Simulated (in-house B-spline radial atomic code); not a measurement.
**Sb¹⁴⁺: binding energies from hole states**

Aim: the cost of two holes at once in Sb¹⁴⁺, against the sum of the two single holes.

Program: in-house B-spline radial atomic code version 1. Level of theory: Dirac-Hartree-Fock, average of configuration, Fermi nucleus, basis-set limit. These are calculated values, not measurements, unless marked.

## (1) The system

| Property | Result |
| --- | --- |
| element | antimony (Z = 51) |
| charge | +14 |
| electrons | 37 |
| configuration | [Kr] 4d1 |
| Hamiltonian | Dirac-Coulomb |
| nucleus | Fermi, rms radius 4.680 fm |

Outer shells as boxes (Hund's rule):

[Kr] 4d1
```
[Kr] core
4d [↑ ][  ][  ][  ][  ]
```

The boxes draw the filling by Hund's rule, which heavy ions in jj coupling don't follow; these runs average over all states of the configuration.

The run's settings:

```ini
Z = 51
electrons = 37.0
configuration = [Kr] 4d1
hamiltonian = dirac
method = hf
spin_polarised = False
nucleus = fermi
rms_radius = 4.6802
mass_number = 121
atomic_mass = 120.903811353
speed_of_light = 137.035999084
```

The reference is known from an earlier run: -6412.403586 hartree in all. Up to eight levels, counted from the top:

```tsv
orbital	occupation	energy (eV)	<r> (bohr)
3p3/2	4	-1108.72	0.3283
3d3/2	4	-878.95	0.3001
3d5/2	6	-868.97	0.3035
4s1/2	2	-456.28	0.7394
4p1/2	2	-403.72	0.7608
4p3/2	4	-392.73	0.7797
4d3/2	0.4	-318.30	0.8225
4d5/2	0.6	-316.36	0.8285
```

Single holes known from earlier runs (ΔSCF): 1s 30938.8 eV, 2p3/2 4487.29 eV, 3p1/2 1150.47 eV, 3p3/2 1102.28 eV, 4p1/2 402.90 eV, 4d 316.50 eV.

## (2) The 3p1/2 and 4p1/2 holes

In configurations, a minus sign after the shell means j = l − 1/2 and a plus sign j = l + 1/2; the count of electrons follows.

Changes to the settings of step 1:

```diff
@@ -1,4 +1,4 @@
 Z = 51
-electrons = 37.0
-configuration = [Kr] 4d1
+electrons = 35.0
+configuration = 1s2 2s2 2p6 3s2 3p-1 3p+4 3d10 4s2 4p-1 4p+4 4d1
 hamiltonian = dirac
```

Results of the run (chosen fields of its result record, rounded):

```text
{
  "status": "converged",
  "iterations": 13,
  "energy [hartree]": {"total": -6354.07045093, "kinetic": 6707.9721757, "nuclear": -14888.5311811, "coulomb": 1975.58392753, "exact_exchange": -149.095373052},
  "breit [hartree]": {"gaunt": 5.179977, "retardation": -0.5286153, "frequency_dependence": -0.04851405},
  "qed [hartree]": {"self_energy": 3.588345, "uehling": -0.4745867, "wichmann_kroll": 0.0101552},
  "recoil [hartree]": 0.01982502,
  "total_with_corrections [hartree]": -6346.32386494,
  "orbitals [hartree, bohr; first row names the columns]": [
    ["name", "occ", "eps", "<r>"],
    ["1s1/2", 2.0, -1143.7014, 0.028412],
    ["2s1/2", 2.0, -191.15602, 0.12186],
    ["2p1/2", 2.0, -179.33033, 0.10337],
    ["2p3/2", 4.0, -170.18725, 0.1086],
    ["3s1/2", 2.0, -50.72183, 0.32471],
    ["3p1/2", 1.0, -43.925875, 0.30039],
    ["3p3/2", 4.0, -44.270464, 0.32524],
    ["3d3/2", 4.0, -35.774243, 0.29593],
    ["3d5/2", 6.0, -35.604351, 0.29929],
    ["4s1/2", 2.0, -19.158585, 0.71833],
    ["4p1/2", 1.0, -19.656171, 0.74778],
    ["4p3/2", 4.0, -16.831678, 0.75209],
    ["4d3/2", 0.4, -13.970239, 0.78178],
    ["4d5/2", 0.6, -13.991447, 0.78519]
  ],
  "sum_r [bohr^k]": {"-1": 291.9353, "1": 12.14848, "2": 7.023519},
  "energy_minus_base [hartree]": 58.3331354,
  "energy_minus_base_with_corrections [hartree]": 58.2587669
}
```

Run time: 0.87 s. Hardware: 1 thread, shared host.

energy_minus_base is the energy less that of the reference run.

## (3) The 4p1/2 and 4d holes

Changes to the settings of step 2:

```diff
@@ -2,3 +2,3 @@
 electrons = 35.0
-configuration = 1s2 2s2 2p6 3s2 3p-1 3p+4 3d10 4s2 4p-1 4p+4 4d1
+configuration = 1s2 2s2 2p6 3s2 3p6 3d10 4s2 4p-1 4p+4
 hamiltonian = dirac
```

Result record:

```text
{
  "status": "converged",
  "iterations": 9,
  "energy [hartree]": {"total": -6384.94520617, "kinetic": 6743.04124357, "nuclear": -14987.8102626, "coulomb": 2013.79119, "exact_exchange": -153.96737716},
  "breit [hartree]": {"gaunt": 5.248972, "retardation": -0.5360123, "frequency_dependence": -0.04818378},
  "qed [hartree]": {"self_energy": 3.586391, "uehling": -0.4744706, "wichmann_kroll": 0.01015335},
  "recoil [hartree]": 0.0198486,
  "total_with_corrections [hartree]": -6377.13850813,
  "orbitals [hartree, bohr; first row names the columns]": [
    ["name", "occ", "eps", "<r>"],
    ["1s1/2", 2.0, -1141.8562, 0.028416],
    ["2s1/2", 2.0, -189.72198, 0.12195],
    ["2p1/2", 2.0, -177.95826, 0.10329],
    ["2p3/2", 4.0, -168.6857, 0.10869],
    ["3s1/2", 2.0, -49.968631, 0.3262],
    ["3p1/2", 2.0, -45.102548, 0.31749],
    ["3p3/2", 4.0, -43.352945, 0.32741],
    ["3d3/2", 4.0, -34.915754, 0.29893],
    ["3d5/2", 6.0, -34.558804, 0.30236],
    ["4s1/2", 2.0, -18.837522, 0.72648],
    ["4p1/2", 1.0, -17.004222, 0.74344],
    ["4p3/2", 4.0, -16.51412, 0.76228]
  ],
  "sum_r [bohr^k]": {"-1": 293.882, "1": 11.79444, "2": 6.585279},
  "energy_minus_base [hartree]": 27.4583802,
  "energy_minus_base_with_corrections [hartree]": 27.4441237
}
```

Wall time 0.56 s (1 thread, shared host).

Radial density 4πr²n(r) and radial functions P(r) = rR(r):

```tsv
r (bohr)	4πr²n	4s1/2	4p3/2
0.00213	6.168	0.1195	0.0036
0.00309	11.16	0.1600	0.0072
0.00450	19.42	0.2093	0.0146
0.00656	31.71	0.2630	0.0290
0.00954	47.01	0.3095	0.0561
0.0139	61.18	0.3266	0.1050
0.0202	66.90	0.2782	0.1857
0.0294	61.69	0.1233	0.3039
0.0429	58.39	-0.1494	0.4404
0.0624	72.72	-0.4429	0.5157
0.0909	84.13	-0.5163	0.3862
0.132	65.32	-0.1195	-0.0540
0.193	59.38	0.5871	-0.6279
0.280	67.99	0.7491	-0.7046
0.408	35.04	-0.1918	0.1306
0.594	16.13	-1.2889	1.1778
0.865	10.31	-1.1769	1.2157
1.26	1.403	-0.3877	0.4765
1.83	0.02091	-0.0390	0.0614
2.67	1.324e-05	-0.0007	0.0016
```

On the record's full grid the radial density has clear maxima near r = 0.020, 0.091, 0.28 bohr.

## (4) The 2p3/2 and 3p3/2 holes

Changes to the settings of step 3:

```diff
@@ -2,3 +2,3 @@
 electrons = 35.0
-configuration = 1s2 2s2 2p6 3s2 3p6 3d10 4s2 4p-1 4p+4
+configuration = 1s2 2s2 2p-2 2p+3 3s2 3p-2 3p+3 3d10 4s2 4p6 4d1
 hamiltonian = dirac
```

Result record:

```text
{
  "status": "converged",
  "iterations": 13,
  "energy [hartree]": {"total": -6204.47915836, "kinetic": 6563.60533842, "nuclear": -14521.3507098, "coulomb": 1892.89107036, "exact_exchange": -139.624857305},
  "breit [hartree]": {"gaunt": 4.896815, "retardation": -0.480906, "frequency_dependence": -0.03632176},
  "qed [hartree]": {"self_energy": 3.577623, "uehling": -0.4759713, "wichmann_kroll": 0.01018381},
  "recoil [hartree]": 0.02001113,
  "total_with_corrections [hartree]": -6196.96772414,
  "orbitals [hartree, bohr; first row names the columns]": [
    ["name", "occ", "eps", "<r>"],
    ["1s1/2", 2.0, -1150.5909, 0.028395],
    ["2s1/2", 2.0, -194.90581, 0.12123],
    ["2p1/2", 2.0, -184.26966, 0.10239],
    ["2p3/2", 3.0, -166.37285, 0.10442],
    ["3s1/2", 2.0, -52.119504, 0.32055],
    ["3p1/2", 2.0, -47.624069, 0.30962],
    ["3p3/2", 3.0, -54.303832, 0.32645],
    ["3d3/2", 4.0, -37.590816, 0.28856],
    ["3d5/2", 6.0, -37.022235, 0.29227],
    ["4s1/2", 2.0, -19.62399, 0.70712],
    ["4p1/2", 2.0, -17.670448, 0.72099],
    ["4p3/2", 4.0, -17.181557, 0.73681],
    ["4d3/2", 0.4, -14.414165, 0.76141],
    ["4d5/2", 0.6, -14.309233, 0.76782]
  ],
  "sum_r [bohr^k]": {"-1": 284.7357, "1": 12.53357, "2": 7.337055},
  "energy_minus_base [hartree]": 207.924428,
  "energy_minus_base_with_corrections [hartree]": 207.614908
}
```

Run time: 0.87 s. Hardware: 1 thread, shared host.

## (5) The 3p1/2 and 3p1/2 holes

Changes to the settings of step 4:

```diff
@@ -2,3 +2,3 @@
 electrons = 35.0
-configuration = 1s2 2s2 2p-2 2p+3 3s2 3p-2 3p+3 3d10 4s2 4p6 4d1
+configuration = 1s2 2s2 2p6 3s2 3p+4 3d10 4s2 4p6 4d1
 hamiltonian = dirac
```

Result record:

```text
{
  "status": "converged",
  "iterations": 9,
  "energy [hartree]": {"total": -6325.49328641, "kinetic": 6676.17839965, "nuclear": -14797.654885, "coulomb": 1944.43254612, "exact_exchange": -148.449347212},
  "breit [hartree]": {"gaunt": 5.125281, "retardation": -0.5222881, "frequency_dependence": -0.04879257},
  "qed [hartree]": {"self_energy": 3.590282, "uehling": -0.4747258, "wichmann_kroll": 0.01015769},
  "recoil [hartree]": 0.01980944,
  "total_with_corrections [hartree]": -6317.793562,
  "orbitals [hartree, bohr; first row names the columns]": [
    ["name", "occ", "eps", "<r>"],
    ["1s1/2", 2.0, -1145.4117, 0.028409],
    ["2s1/2", 2.0, -192.53283, 0.12177],
    ["2p1/2", 2.0, -180.6586, 0.10331],
    ["2p3/2", 4.0, -171.61985, 0.10851],
    ["3s1/2", 2.0, -51.419232, 0.32323],
    ["3p3/2", 4.0, -45.126078, 0.32312],
    ["3d3/2", 4.0, -36.579606, 0.29308],
    ["3d5/2", 6.0, -36.584575, 0.29641],
    ["4s1/2", 2.0, -19.521058, 0.71065],
    ["4p1/2", 2.0, -17.466607, 0.72725],
    ["4p3/2", 4.0, -17.105545, 0.74291],
    ["4d3/2", 0.4, -14.299177, 0.7681],
    ["4d5/2", 0.6, -14.231106, 0.77252]
  ],
  "sum_r [bohr^k]": {"-1": 290.1535, "1": 12.44892, "2": 7.358679},
  "energy_minus_base [hartree]": 86.9102999,
  "energy_minus_base_with_corrections [hartree]": 86.7890699
}
```

It took 0.6 s on 1 thread, shared host.

## (6) The 1s and 1s holes

Changes to the settings of step 5:

```diff
@@ -2,3 +2,3 @@
 electrons = 35.0
-configuration = 1s2 2s2 2p6 3s2 3p+4 3d10 4s2 4p6 4d1
+configuration = 2s2 2p6 3s2 3p6 3d10 4s2 4p6 4d1
 hamiltonian = dirac
```

Result record:

```text
{
  "status": "converged",
  "iterations": 9,
  "energy [hartree]": {"total": -4109.04741414, "kinetic": 4286.98500745, "nuclear": -10046.5468788, "coulomb": 1771.82746918, "exact_exchange": -121.313012},
  "breit [hartree]": {"gaunt": 1.488517, "retardation": -0.1191891, "frequency_dependence": -0.002008603},
  "qed [hartree]": {"self_energy": 0.6166648, "uehling": -0.06744538, "wichmann_kroll": 0.001446097},
  "recoil [hartree]": 0.01476274,
  "total_with_corrections [hartree]": -4107.11466692,
  "orbitals [hartree, bohr; first row names the columns]": [
    ["name", "occ", "eps", "<r>"],
    ["2s1/2", 2.0, -202.26368, 0.11876],
    ["2p1/2", 2.0, -193.8437, 0.09924],
    ["2p3/2", 4.0, -183.24307, 0.1047],
    ["3s1/2", 2.0, -53.460631, 0.31479],
    ["3p1/2", 2.0, -49.096119, 0.30206],
    ["3p3/2", 4.0, -47.017223, 0.31259],
    ["3d3/2", 4.0, -38.294821, 0.28259],
    ["3d5/2", 6.0, -37.842807, 0.28606],
    ["4s1/2", 2.0, -19.866929, 0.69852],
    ["4p1/2", 2.0, -17.952158, 0.70955],
    ["4p3/2", 4.0, -17.458386, 0.72775],
    ["4d3/2", 0.4, -14.512246, 0.75445],
    ["4d5/2", 0.6, -14.417978, 0.76022]
  ],
  "sum_r [bohr^k]": {"-1": 196.9916, "1": 12.6706, "2": 7.226672},
  "energy_minus_base [hartree]": 2303.35617,
  "energy_minus_base_with_corrections [hartree]": 2297.46796
}
```

Wall time 0.6 s (1 thread, shared host).

## (7) Results

| two holes | ΔSCF (eV) | less the two single holes (eV) |
| --- | --- | --- |
| 3p1/2 and 4p1/2 | 1587.33 | 33.96 |
| 4p1/2 and 4d | 747.18 | 27.78 |
| 2p3/2 and 3p3/2 | 5657.91 | 68.34 |
| 3p1/2 and 3p1/2 | 2364.95 | 64.02 |
| 1s and 1s | 62677.5 | 799.96 |

**Reading.** Two holes cost more than the sum of each, because the second electron leaves a more charged ion. The excess runs from 27.8 eV (4p1/2 and 4d) to 800.0 eV (1s and 1s); it tends to be largest where both holes are compact. Two partly filled shells share a symmetry and can mix in the average, which may lower the energy, in these hole states: 3p1/2 and 4p1/2; 2p3/2 and 3p3/2. Values are for the free ion, measured from the vacuum level.
